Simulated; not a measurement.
# MoPd: from a guess to a relaxed structure

The task: take a trial cell of MoPd to zero force and stress.

Method: DFT PBE, scalar-relativistic, plane waves, PAW.

**1. The starting structure**

Symmetry: P6_3/mmc, No. 194, hexagonal system. Conventional cell: a = 3.666 Å, b = 3.666 Å, c = 5.028 Å, α = 90.00°, β = 90.00°, γ = 120.00°. Mo (site symmetry -6m2) is surrounded by 6 Pd at 2.46 Å. Pd (site symmetry -3m) has 6 Mo at 2.46 Å and 2 Pd at 2.51 Å as nearest neighbours.

Coordinates:

```cif
data_structure
_symmetry_space_group_name_H-M 'P 1'
_symmetry_Int_Tables_number 1
_cell_length_a 3.6658
_cell_length_b 3.6658
_cell_length_c 5.0276
_cell_angle_alpha 90.000
_cell_angle_beta 90.000
_cell_angle_gamma 120.000
_cell_volume 58.51
loop_
_atom_site_label
_atom_site_type_symbol
_atom_site_fract_x
_atom_site_fract_y
_atom_site_fract_z
_atom_site_occupancy
Mo1 Mo 0.33333 0.66667 0.25000 1
Mo2 Mo 0.66667 0.33333 0.75000 1
Pd1 Pd 0.00000 0.00000 0.00000 1
Pd2 Pd 0.00000 0.00000 0.50000 1
```

Recipe of the guess: species swapped into a database cell of SbPd (P6_3/mmc, No. 194), with Mo on the Sb sites. Lengths come from tabulated atomic sizes and are only a guess.

**2. A first look at the guess**

The input, input.yaml:

```yaml
crystal:
  lattice:
    - [3.66576445, 0.0, 0.0]
    - [-1.83288223, 3.17464514, 0.0]
    - [0.0, 0.0, 5.02759291]
  atoms:
    - { symbol: Mo, position: [0.33333333, 0.66666667, 0.25] }
    - { symbol: Mo, position: [0.66666667, 0.33333333, 0.75] }
    - { symbol: Pd, position: [0.0, 0.0, 0.0] }
    - { symbol: Pd, position: [0.0, 0.0, 0.5] }
basis:
  ecutwfc: 420
kpoints:
  mp_grid: { grid: [6, 6, 4] }
hamiltonian:
  xc: pbe
scf:
  occupations: { method: gaussian, width: 0.1 }
  lower_state_search: "off"
output:
  forces: true
  stress: true
  eigenvalues: true
```

Command:

```
> dft run input.yaml --threads 1 --pin off --max-ram 2560MiB --backend cpu --events-out ev --progress --plain --runs-dir out
```

The log of the run (excerpt; [...] marks lines left out):

```text
[...]
SCF converged after 6 iterations
Free energy (F): -23851.771057 eV
[...]
E sigma→0 (E₀):  -23851.751087 eV
Entropy (-TS):   -0.039941 eV (-9.985 meV/atom)
Fermi energy:    22.439181 eV
[...]
--- Forces (eV/Å), atoms counted from 1 ---
  atom   1  Mo     0.00000000     0.00000000     0.00000000
  atom   2  Mo     0.00000000    -0.00000000     0.00000000
  atom   3  Pd    -0.00000000     0.00000000     0.00000000
  atom   4  Pd    -0.00000000     0.00000000     0.00000000
[...]
--- Stress (GPa, compression-positive) ---
       61.009121       0.000000       0.000000
        0.000000      61.009121       0.000000
        0.000000       0.000000      50.449395
  P = ⅓ Tr σ = 57.4892 GPa (574.892 kbar)
--- Band table (eV; the first three rows and the last of 21) ---
[...]
```

Wall time 1.2 s (1 thread of Intel Xeon 6975P-C (Granite Rapids), shared host); peak memory 0.4 GiB.

The probe gives pressure 57.5 GPa, largest force 0.00 eV/Å, gap on this mesh none (metal). A cheap, loose relaxation comes first.

**3. A loose first relaxation**

Changes to input.yaml since step 2:

```diff
@@ -23 +23,6 @@
   eigenvalues: true
+relax:
+  adjacent_minimum: "off"
+  f_tol: 0.04
+  max_steps: 70
+  cell: { stress_tol: 0.4 }
```

Command:

```
> dft run input.yaml --threads 1 --pin off --max-ram 2560MiB --backend cpu --events-out ev --progress --plain --runs-dir out
```

The log of the run:

```text
Warning: RAYON_NUM_THREADS=1 ignored (pool sized by the plan → 1); use --threads N
Engine: dft, x86_64-unknown-linux-gnu
Pseudopotentials: kind: paw
Pseudopotential: Mo, paw, valence charge 14, recommended cutoff 420 eV (normal), Mo.paw
Pseudopotential: Pd, paw, valence charge 18, recommended cutoff 420 eV (normal), Pd.paw
Functional definition: PBE
  parameter kappa = 0.804
  parameter beta = 0.06672455060314922
  exchange = pbe_x(kappa = kappa, mu = beta*pi^2/3)
  correlation = pbe_c(beta = beta)
Crystal: 4 atoms, lattice volume = 58.509 Å³
Basis set: ecut = 420 eV, 1133 PW (Γ), exchange–correlation on 50×50×72 points (8 copies of the dense FFT grid, shifted against one another)
Bands: 39, of which v1, the nominal top of the filled ones, is band 32 counted from 1 (31 counted from 0)
Symmetry: 24 space group operations
Space group: P63/mmc (ITA 194), of the structure as read, at distance tolerance 3.9e-5 Å
k-points: 21 of 144
Non-local potential: Mo, projectors of the file, l = 0: 3, l = 1: 2, l = 2: 2, l = 3: 1
Non-local potential: Pd, projectors of the file, l = 0: 2, l = 1: 2, l = 2: 2, l = 3: 1
PAW form: soft (Blöchl's): semilocal exchange-correlation on the pseudo side does not see the compensation charge
PAW one-centre angular grid: Mo, 590 points (default); XC on 64 Gauss nodes
PAW one-centre angular grid: Pd, 590 points (default); XC on 64 Gauss nodes
Initial density: superposition of atomic densities (neutral atoms: chi_scale 0, normalization atom), corrected by the library's trained network
Initial wavefunctions: pseudopotential atomic-orbital guess
Functional: x = pbe(κ = 0.804, μ = 0.2195149727645171), c = pbe(β = 0.06672455060314922)
SCF iter   1: F=—  HF=-23851.779160 eV  |F-HF|=—  |Δ(HF+E_count)|=         —  Δρ=1.28e-2  dr2=4.24e-2  ethr=1.77e-3  ⟨swp⟩=5.3  Hψ=2996  notcnv=0
preconditioner: auto → Kerker (q_TF=auto, 2.769 Å⁻¹)  [metal: Δε(μ)=0.038 eV  Ē_g=6.162 eV  σ=0.100 eV  W_gap=0.21  n_scr=22 (ndim 8)  ℏωp=27.5 eV  f_vac=0.000  D(μ)=7.51/eV (n_scr^D=108)]
SCF iter   2: F=—  HF=-23851.773138 eV  |F-HF|=—  |Δ(HF+E_count)|=   6.02e-3  Δρ=6.76e-3  dr2=1.25e-2  ethr=6.62e-5  ⟨swp⟩=1.1  Hψ=995  notcnv=0
SCF iter   3: F=—  HF=-23851.771029 eV  |F-HF|=—  |Δ(HF+E_count)|=   2.11e-3  Δρ=8.30e-4  dr2=1.77e-4  ethr=1.96e-5  ⟨swp⟩=2.5  Hψ=1274  notcnv=0
SCF iter   4: F=—  HF=-23851.771064 eV  |F-HF|=—  |Δ(HF+E_count)|=   3.53e-5  Δρ=1.23e-4  dr2=6.02e-6  ethr=2.76e-7  ⟨swp⟩=2.3  Hψ=1170  notcnv=0
SCF iter   5: F=—  HF=-23851.771057 eV  |F-HF|=—  |Δ(HF+E_count)|=   7.35e-6  Δρ=3.02e-5  dr2=2.27e-7  ethr=9.41e-9  ⟨swp⟩=2.0  Hψ=1140  notcnv=0
SCF iter   6: F=-23851.771057 eV  HF=-23851.771057 eV  |F-HF|=2.94e-8  |Δ(HF+E_count)|=   1.14e-7  Δρ=8.89e-6  dr2=4.05e-8  ethr=1.56e-10  ⟨swp⟩=7.8  Hψ=3024  notcnv=0
SCF 1 converged in 6 iterations: F = -23851.771057 eV  dr2 = 4.05e-8
relax step   1: F+E_penalty+E_count = -23851.77105709 eV  Δ(F+E_penalty+E_count) = +0.000e0 eV  max|allowed force component| = 1.619e-17 eV/Å  Δτ_max = 0.0000 Å  P = +57.489 GPa  Ω = 58.509 Å³  (6 SCF iters, dr2 threshold 1.00e-7 eV, accepted)
Crystal: 4 atoms, lattice volume = 66.642 Å³
Basis set: ecut = 420 eV, 1289 PW (Γ), exchange–correlation on 50×50×72 points (8 copies of the dense FFT grid, shifted against one another)
Initial density: handed on by an earlier stage of this run
Initial wavefunctions: those handed on with the density
iter 1 solved again at ethr=2.21e-3 eV; its pass at ethr=3.10e-3 eV (dr2=1.41e0 eV) is discarded
SCF iter   1: F=—  HF=-23853.718390 eV  |F-HF|=—  |Δ(HF+E_count)|=         —  Δρ=3.44e-2  dr2=1.42e0  ethr=2.21e-3  ⟨swp⟩=1.0  Hψ=3606  notcnv=0
preconditioner: auto → Kerker (q_TF=auto, 2.710 Å⁻¹)  [metal: Δε(μ)=0.021 eV  Ē_g=5.494 eV  σ=0.100 eV  W_gap=0.11  n_scr=22 (ndim 8)  ℏωp=25.7 eV  f_vac=0.000  D(μ)=9.01/eV (n_scr^D=122)]
SCF iter   2: F=—  HF=-23853.571530 eV  |F-HF|=—  |Δ(HF+E_count)|=   1.47e-1  Δρ=1.43e-2  dr2=2.71e-1  ethr=2.21e-3  ⟨swp⟩=1.7  Hψ=872  notcnv=0
SCF iter   3: F=—  HF=-23853.534828 eV  |F-HF|=—  |Δ(HF+E_count)|=   3.67e-2  Δρ=3.72e-3  dr2=9.26e-3  ethr=4.23e-4  ⟨swp⟩=1.1  Hψ=962  notcnv=0
SCF iter   4: F=—  HF=-23853.532789 eV  |F-HF|=—  |Δ(HF+E_count)|=   2.04e-3  Δρ=8.29e-4  dr2=8.06e-4  ethr=1.45e-5  ⟨swp⟩=2.3  Hψ=1405  notcnv=0
SCF iter   5: F=—  HF=-23853.532652 eV  |F-HF|=—  |Δ(HF+E_count)|=   1.37e-4  Δρ=2.66e-4  dr2=5.30e-5  ethr=1.26e-6  ⟨swp⟩=2.5  Hψ=1099  notcnv=0
SCF iter   6: F=—  HF=-23853.532665 eV  |F-HF|=—  |Δ(HF+E_count)|=   1.25e-5  Δρ=7.27e-5  dr2=3.54e-6  ethr=8.28e-8  ⟨swp⟩=2.2  Hψ=1024  notcnv=0
SCF iter   7: F=-23853.532666 eV  HF=-23853.532666 eV  |F-HF|=1.50e-8  |Δ(HF+E_count)|=   7.91e-7  Δρ=2.20e-5  dr2=3.24e-7  ethr=6.25e-10  ⟨swp⟩=8.0  Hψ=3145  notcnv=0
SCF 2 converged in 7 iterations: F = -23853.532666 eV  dr2 = 3.24e-7
relax step   2: F+E_penalty+E_count = -23853.53266567 eV  Δ(F+E_penalty+E_count) = -1.762e0 eV  max|allowed force component| = 1.110e-16 eV/Å  Δτ_max = 0.0000 Å  P = +15.496 GPa  Ω = 66.642 Å³  energy of the carried Pulay correction = -4.370e-3 eV  (7 SCF iters, dr2 threshold 4.00e-7 eV, accepted)
Crystal: 4 atoms, lattice volume = 70.182 Å³
Basis set: ecut = 420 eV, 1385 PW (Γ), exchange–correlation on 50×50×72 points (8 copies of the dense FFT grid, shifted against one another)
iter 1 solved again at ethr=2.91e-4 eV; its pass at ethr=3.10e-3 eV (dr2=1.86e-1 eV) is discarded
SCF iter   1: F=—  HF=-23853.804072 eV  |F-HF|=—  |Δ(HF+E_count)|=         —  Δρ=1.22e-2  dr2=1.86e-1  ethr=2.91e-4  ⟨swp⟩=1.0  Hψ=3547  notcnv=0
preconditioner: auto → Kerker (q_TF=auto, 2.687 Å⁻¹)  [metal: Δε(μ)=0.011 eV  Ē_g=5.030 eV  σ=0.100 eV  W_gap=0.06  n_scr=22 (ndim 8)  ℏωp=25.1 eV  f_vac=0.000  D(μ)=9.52/eV (n_scr^D=134)]
SCF iter   2: F=—  HF=-23853.786886 eV  |F-HF|=—  |Δ(HF+E_count)|=   1.72e-2  Δρ=5.90e-3  dr2=4.44e-2  ethr=2.90e-4  ⟨swp⟩=1.0  Hψ=819  notcnv=0
SCF iter   3: F=—  HF=-23853.780968 eV  |F-HF|=—  |Δ(HF+E_count)|=   5.92e-3  Δρ=1.13e-3  dr2=1.61e-3  ethr=6.93e-5  ⟨swp⟩=1.3  Hψ=836  notcnv=0
SCF iter   4: F=—  HF=-23853.780755 eV  |F-HF|=—  |Δ(HF+E_count)|=   2.13e-4  Δρ=2.95e-4  dr2=7.25e-5  ethr=2.51e-6  ⟨swp⟩=2.1  Hψ=1033  notcnv=0
SCF iter   5: F=—  HF=-23853.780773 eV  |F-HF|=—  |Δ(HF+E_count)|=   1.74e-5  Δρ=7.66e-5  dr2=5.93e-6  ethr=1.13e-7  ⟨swp⟩=2.4  Hψ=1187  notcnv=0
SCF iter   6: F=—  HF=-23853.780773 eV  |F-HF|=—  |Δ(HF+E_count)|=   1.55e-7  Δρ=2.19e-5  dr2=4.64e-7  ethr=9.26e-9  ⟨swp⟩=2.2  Hψ=1075  notcnv=0
SCF iter   7: F=-23853.780773 eV  HF=-23853.780773 eV  |F-HF|=1.67e-9  |Δ(HF+E_count)|=   8.13e-8  Δρ=4.70e-6  dr2=1.55e-8  ethr=6.25e-10  ⟨swp⟩=4.7  Hψ=2674  notcnv=0
SCF 3 converged in 7 iterations: F = -23853.780773 eV  dr2 = 1.55e-8
relax step   3: F+E_penalty+E_count = -23853.78077289 eV  Δ(F+E_penalty+E_count) = -2.481e-1 eV  max|allowed force component| = 1.850e-17 eV/Å  Δτ_max = 0.0000 Å  P = +3.884 GPa  Ω = 70.182 Å³  energy of the carried Pulay correction = -6.042e-3 eV  (7 SCF iters, dr2 threshold 4.00e-7 eV, accepted)
[... 11 lines left out ...]
relax step   4: F+E_penalty+E_count = -23853.80360227 eV  Δ(F+E_penalty+E_count) = -2.283e-2 eV  max|allowed force component| = 9.252e-18 eV/Å  Δτ_max = 0.0000 Å  P = +1.131 GPa  Ω = 71.190 Å³  energy of the carried Pulay correction = -6.447e-3 eV  (6 SCF iters, dr2 threshold 4.00e-7 eV, accepted)
[... 11 lines left out ...]
relax step   5: F+E_penalty+E_count = -23853.80740767 eV  Δ(F+E_penalty+E_count) = -3.805e-3 eV  max|allowed force component| = 4.857e-17 eV/Å  Δτ_max = 0.0000 Å  P = +0.270 GPa  Ω = 71.510 Å³  energy of the carried Pulay correction = -6.621e-3 eV  (6 SCF iters, dr2 threshold 4.00e-7 eV, accepted)
[... 12 lines left out ...]
relax step   6: F+E_penalty+E_count = -23853.82038923 eV  Δ(F+E_penalty+E_count) = -1.298e-2 eV  max|allowed force component| = 3.701e-17 eV/Å  Δτ_max = 0.0000 Å  P = +0.636 GPa  Ω = 71.510 Å³  stress off target by 7.87e-1 GPa  SCF on the basis re-selected at this cell (its energy is not comparable with the rows above)  (6 SCF iters)
[... 12 lines left out ...]
relax step   7: F+E_penalty+E_count = -23853.82101078 eV  Δ(F+E_penalty+E_count) = -6.215e-4 eV  max|allowed force component| = 6.476e-17 eV/Å  Δτ_max = 0.0000 Å  P = +0.040 GPa  Ω = 71.758 Å³  energy of the carried Pulay correction = -8.660e-5 eV  (6 SCF iters, dr2 threshold 4.00e-7 eV, accepted)
iter 1 solved again at ethr=1.10e-8 eV; its pass at ethr=3.10e-3 eV (dr2=7.01e-6 eV) is discarded
SCF iter   1: F=—  HF=-23853.821066 eV  |F-HF|=—  |Δ(HF+E_count)|=         —  Δρ=9.63e-5  dr2=1.50e-7  ethr=1.10e-8  ⟨swp⟩=3.6  Hψ=5367  notcnv=0
preconditioner: auto → Kerker (q_TF=auto, 2.677 Å⁻¹)  [metal: Δε(μ)=0.003 eV  Ē_g=4.816 eV  σ=0.100 eV  W_gap=0.02  n_scr=22 (ndim 8)  ℏωp=24.8 eV  f_vac=0.000  D(μ)=7.89/eV (n_scr^D=108)]
SCF iter   2: F=—  HF=-23853.821098 eV  |F-HF|=—  |Δ(HF+E_count)|=   3.20e-5  Δρ=4.89e-5  dr2=4.07e-8  ethr=2.34e-10  ⟨swp⟩=1.2  Hψ=825  notcnv=0
iter 3 did not close the SCF: its close was put off for the readings that it lacked (scf_convergence_deferred on its scf_iter line)
SCF iter   3: F=-23853.821105 eV  HF=-23853.821105 eV  |F-HF|=7.64e-11  |Δ(HF+E_count)|=   7.07e-6  Δρ=8.69e-7  dr2=5.51e-10  ethr=6.36e-11  ⟨swp⟩=1.0  Hψ=819  notcnv=0
iter 4 did not close the SCF: its close was put off for the readings that it lacked (scf_convergence_deferred on its scf_iter line)
SCF iter   4: F=-23853.821105 eV  HF=-23853.821105 eV  |F-HF|=5.09e-11  |Δ(HF+E_count)|=  1.46e-10  Δρ=4.21e-7  dr2=1.65e-10  ethr=1.00e-12  ⟨swp⟩=2.3  Hψ=1168  notcnv=0
iter 5 did not close the SCF: its close was put off for the readings that it lacked (scf_convergence_deferred on its scf_iter line)
SCF iter   5: F=-23853.821105 eV  HF=-23853.821105 eV  |F-HF|=3.64e-12  |Δ(HF+E_count)|=  6.91e-11  Δρ=1.66e-7  dr2=2.26e-11  ethr=1.00e-12  ⟨swp⟩=1.0  Hψ=819  notcnv=0
SCF iter   6: F=-23853.821105 eV  HF=-23853.821105 eV  |F-HF|=7.28e-12  |Δ(HF+E_count)|=  3.64e-12  Δρ=6.92e-8  dr2=4.13e-12  ethr=1.00e-12  ⟨swp⟩=1.0  Hψ=1733  notcnv=0
SCF 8 converged in 6 iterations: F = -23853.821105 eV  dr2 = 4.13e-12
relax step   8: F+E_penalty+E_count = -23853.82110512 eV  Δ(F+E_penalty+E_count) = -9.434e-5 eV  max|allowed force component| = 8.327e-17 eV/Å  Δτ_max = 0.0000 Å  P = +0.036 GPa  Ω = 71.758 Å³  stress off target by 5.02e-2 GPa  SCF on the basis re-selected at this cell (its energy is not comparable with the rows above)  (6 SCF iters)
basis re-selected at this cell: Δ(F+E_penalty+E_count) = -9.434e-5 eV, ΔP = -0.004 GPa vs the last step (what re-selecting the basis moved, of the pressure what is left beyond the Pulay correction that the steps carried, after the strain that the cell walked since its last selection, with what the two solves' SCF thresholds leave and, on support functions, any second-order correction that the steps lacked; it is no measure of the basis error at this ecutwfc). This SCF's stress stands 5.02e-2 GPa from its target on what of the cell is left free (relax.cell.stress_tol is 4.00e-1 GPa) and its largest allowed force component is 8.33e-17 eV/Å (relax.f_tol is 4.00e-2 eV/Å): within both
SCF converged after 6 iterations
Free energy (F): -23853.821105 eV
Harris-Foulkes:  -23853.821105 eV  (|F-HF|=7.28e-12)
Internal energy: -23853.781649 eV  (E = F + TS)
E sigma→0 (E₀):  -23853.801377 eV
Entropy (-TS):   -0.039457 eV (-9.864 meV/atom)
Fermi energy:    17.333644 eV
--- Per-component energies (eV) ---
  E_band       = -630.911011
  E_kinetic    = 1903.083102
  E_local      = -6457.524628  (includes V_loc(G=0)·N_el)
  E_nonlocal   = 716.623211
  E_hartree    = 2514.265708
  E_xc         = -701.694052
  E_vxc        = -877.702133  (∫ρ·V_xc dr)
  E_paw        = -13900.699504  (= ΣΔE_a)
  E_vpaw       = -943.922286  (= ΣTr[D̂ρ^β])
  E_aug_tail   = 0.000463  (compensation charges beyond the density's cutoff)
  E_ewald      = -7927.835947
  E_smearing   = -0.039457  (= −TS)
  E_closure    = -0.000000  (closes the sum)
  Σ components = -23853.821105   (vs F -23853.821105, Δ=0.00e0)
--- Forces (eV/Å), atoms counted from 1 ---
  atom   1  Mo    -0.00000000     0.00000000     0.00000000
  atom   2  Mo     0.00000000    -0.00000000     0.00000000
  atom   3  Pd    -0.00000000     0.00000000     0.00000000
  atom   4  Pd    -0.00000000    -0.00000000     0.00000000
  max |Σ_I F_I| component: 2.10e-30 eV/Å
--- Stress (GPa, compression-positive) ---
        0.050228       0.000000       0.000000
        0.000000       0.050228       0.000000
        0.000000       0.000000       0.007309
  P = ⅓ Tr σ = 0.0359 GPa (0.359 kbar)
--- Band table (eV; the first three rows and the last of 21) ---
  k-point 0: bands = ["-68.3110", "-68.2677", "-44.0842", "-44.0709", "-34.3110", "-33.9760", "-33.9760", "-33.9292", "-33.9292", "-33.8897", "-18.1973", "-18.1573", "-18.1573", "-18.0987", "-18.0987", "-18.0561", "10.1795", "11.3952", "11.5711", "11.5711", "12.2876", "12.2876", "13.2413", "13.2413", "13.8733", "14.0529", "14.8232", "14.8232", "15.6670", "15.6670", "17.4949", "17.4949", "17.9151", "18.5107", "18.5107", "18.8189", "18.8189", "19.8196", "20.7571"]
  k-point 1: bands = ["-68.3047", "-68.2740", "-44.0822", "-44.0728", "-34.2503", "-33.9692", "-33.9692", "-33.9524", "-33.9361", "-33.9361", "-18.1770", "-18.1487", "-18.1487", "-18.1073", "-18.1073", "-18.0772", "10.6856", "11.7580", "11.8542", "11.8542", "12.3997", "12.3997", "13.0713", "13.0713", "13.2732", "13.8077", "13.8334", "13.8334", "16.4492", "16.4492", "17.3347", "17.3347", "17.6998", "17.8503", "18.7930", "18.7930", "18.9058", "18.9058", "23.8452"]
  k-point 2: bands = ["-68.2894", "-68.2894", "-44.0775", "-44.0775", "-34.1024", "-34.1024", "-33.9527", "-33.9527", "-33.9527", "-33.9527", "-18.1280", "-18.1280", "-18.1280", "-18.1280", "-18.1276", "-18.1276", "11.9667", "11.9667", "12.6132", "12.6132", "12.6132", "12.6132", "12.7442", "12.7442", "12.7557", "12.7557", "12.7557", "12.7557", "17.0465", "17.0465", "17.0465", "17.0465", "17.3318", "17.3318", "19.0263", "19.0263", "19.0263", "19.0263", "26.3018"]
  k-point 20: bands = ["-68.2892", "-68.2892", "-44.0772", "-44.0772", "-34.1053", "-34.1053", "-33.9566", "-33.9566", "-33.9503", "-33.9503", "-18.1728", "-18.1728", "-18.1411", "-18.1411", "-18.0883", "-18.0883", "12.6723", "12.6723", "12.7889", "12.7889", "13.0052", "13.0052", "13.1864", "13.1864", "13.4708", "13.4708", "14.0112", "14.0112", "14.9880", "14.9880", "17.1062", "17.1062", "17.4470", "17.4470", "17.8411", "17.8411", "19.6505", "19.6505", "20.8819"]
--- Relaxed structure (6 steps of the walk, 6 accepted, 2 SCFs on fresh bases) ---
  F+E_penalty+E_count = -23853.82110512 eV   max|allowed force component| = 8.327e-17 eV/Å   (the final SCF, on the basis selected at the relaxed cell)
  cell:  # Å, volume = 71.7585 Å³
    - [4.008559291399935, 3.1566986926756177e-9, 0.0]
    - [-2.004279648433749, 3.471514177350143, 0.0]
    - [0.0, 0.0, 5.156628774391951]
  atoms:
    - { symbol: Mo, position: [0.3333333333333332, 0.6666666666666664, 0.24999999999999994] }
    - { symbol: Mo, position: [0.6666666666666667, 0.33333333333333326, 0.75] }
    - { symbol: Pd, position: [1.8273193766744463e-34, -4.170786921597257e-35, 1.2769065825758724e-35] }
    - { symbol: Pd, position: [1.5865188826610646e-34, -4.1707869194076226e-35, 0.4999999999999999] }
```

Run time: 11 s. Hardware: 1 thread of Intel Xeon 6975P-C (Granite Rapids), shared host; peak memory 0.43 GiB.

Relaxation path:

```
step  E - E(step 1) (eV/cell)  largest force component (eV/Å)  pressure (GPa)  volume (Å³)
   1                   0.0000                          0.0000           57.49        58.51
   2                  -1.7616                          0.0000           15.50        66.64
   3                  -2.0097                          0.0000            3.88        70.18
   4                  -2.0325                          0.0000            1.13        71.19
   5                  -2.0364                          0.0000            0.27        71.51
   6                  -2.0493                          0.0000            0.64        71.51
   7                  -2.0500                          0.0000            0.04        71.76
   8                  -2.0500                          0.0000            0.04        71.76
```

Step 1 is the start. Steps 6, 8 each repeat the geometry before them on a plane-wave basis chosen anew, so the energy can jump there without any move.

|  | before | after | change |
| --- | --- | --- | --- |
| a (Å) | 3.666 | 4.009 | +9.4 % |
| b (Å) | 3.666 | 4.009 | +9.4 % |
| c (Å) | 5.028 | 5.157 | +2.6 % |
| volume (Å³/atom) | 14.63 | 17.94 | +22.6 % |
| shortest distance (Å) | 2.462 | 2.578 | +4.7 % |
| space group (0.01 Å) | P6_3/mmc | P6_3/mmc | same |

Forces and stress were held to the start's 24 operations: a distortion of lower symmetry was not tested.

**4. Spin check on a coarse mesh**

The input, input.yaml:

```yaml
crystal:
  lattice:
    - [4.0085592914, 0.0, 0.0]
    - [-2.0042796457, 3.4715141789, 0.0]
    - [0.0, 0.0, 5.1566287744]
  atoms:
    - { symbol: Mo, position: [0.3333333333, 0.6666666667, 0.25], spin: 1.0 }
    - { symbol: Mo, position: [0.6666666667, 0.3333333333, 0.75], spin: 1.0 }
    - { symbol: Pd, position: [0.0, 0.0, 0.0], spin: 1.0 }
    - { symbol: Pd, position: [0.0, 0.0, 0.5], spin: 1.0 }
basis:
  ecutwfc: 420
kpoints:
  mp_grid: { grid: [6, 6, 4] }
hamiltonian:
  xc: pbe
scf:
  occupations: { method: gaussian, width: 0.1 }
  lower_state_search: "off"
output:
  forces: true
  stress: true
  eigenvalues: true
  populations: true
magnetization:
  spin_polarized: true
```

Command:

```
> dft run input.yaml --threads 1 --pin off --max-ram 2560MiB --backend cpu --events-out ev --progress --plain --runs-dir out
```

The log of the run (excerpt; [...] marks lines left out):

```text
[...]
SCF converged after 19 iterations
Magnetization: 0.3719 μB (32.1860 up, 31.8140 down)
Absolute magnetization: 0.3800 μB (∫|ρ↑−ρ↓|, with the PAW one-centre terms)
Spin contamination: 0.0028 ħ² per cell (⟨S²⟩ above its minimum at these occupations)
Per-site moments (μB) at R_I (Å): [(0.12575379410086673, 1.0927831786826148), (0.1257537941008666, 1.0927831786826148), (0.027947929938955177, 1.06355468472), (0.02794792993895535, 1.06355468472)]
Free energy (F): -23853.821291 eV
[...]
E sigma→0 (E₀):  -23853.802922 eV
Entropy (-TS):   -0.036738 eV (-9.185 meV/atom)
Fermi energy:    17.331766 eV
[...]
--- Forces (eV/Å), atoms counted from 1 ---
  atom   1  Mo     0.00000000     0.00000000     0.00000000
  atom   2  Mo     0.00000000    -0.00000000    -0.00000000
  atom   3  Pd     0.00000000    -0.00000000     0.00000000
  atom   4  Pd     0.00000000    -0.00000000     0.00000000
[...]
--- Stress (GPa, compression-positive) ---
        0.052987      -0.000000      -0.000000
       -0.000000       0.052987      -0.000000
       -0.000000      -0.000000       0.140718
  P = ⅓ Tr σ = 0.0822 GPa (0.822 kbar)
--- Band table (eV; the first three rows and the last of 42) ---
[...]
--- Löwdin populations: 4 sites ---
  site symbol       q [e]    m [muB]
     0     Mo     14.5071     0.1660
     1     Mo     14.5071     0.1660
     2     Pd     17.0500     0.0226
     3     Pd     17.0500     0.0226
  spilling = 0.013843 (of n_electrons = 64.000000)
```

It took 6.9 s on 1 thread of Intel Xeon 6975P-C (Granite Rapids), shared host; peak memory 0.46 GiB.

By site:

| atom | moment in the atom's sphere (μB) | Löwdin electrons |
| --- | --- | --- |
| Mo1 | 0.13 | 14.51 |
| Mo2 | 0.13 | 14.51 |
| Pd3 | 0.03 | 17.05 |
| Pd4 | 0.03 | 17.05 |

The Löwdin counts miss 0.89 of the 64 electrons, which the atomic orbitals do not span, so they are no charges.

The same cell is solved with trial moments on Mo and Pd. The largest site moment that stays is 0.13 μB and the cell's total 0.37 μB. The workflow keeps spin only above 0.25 μB on a site, so the next run goes without spin, although a moment survived, so a magnetic state may lie a little lower.

[end of part 1 of 2]
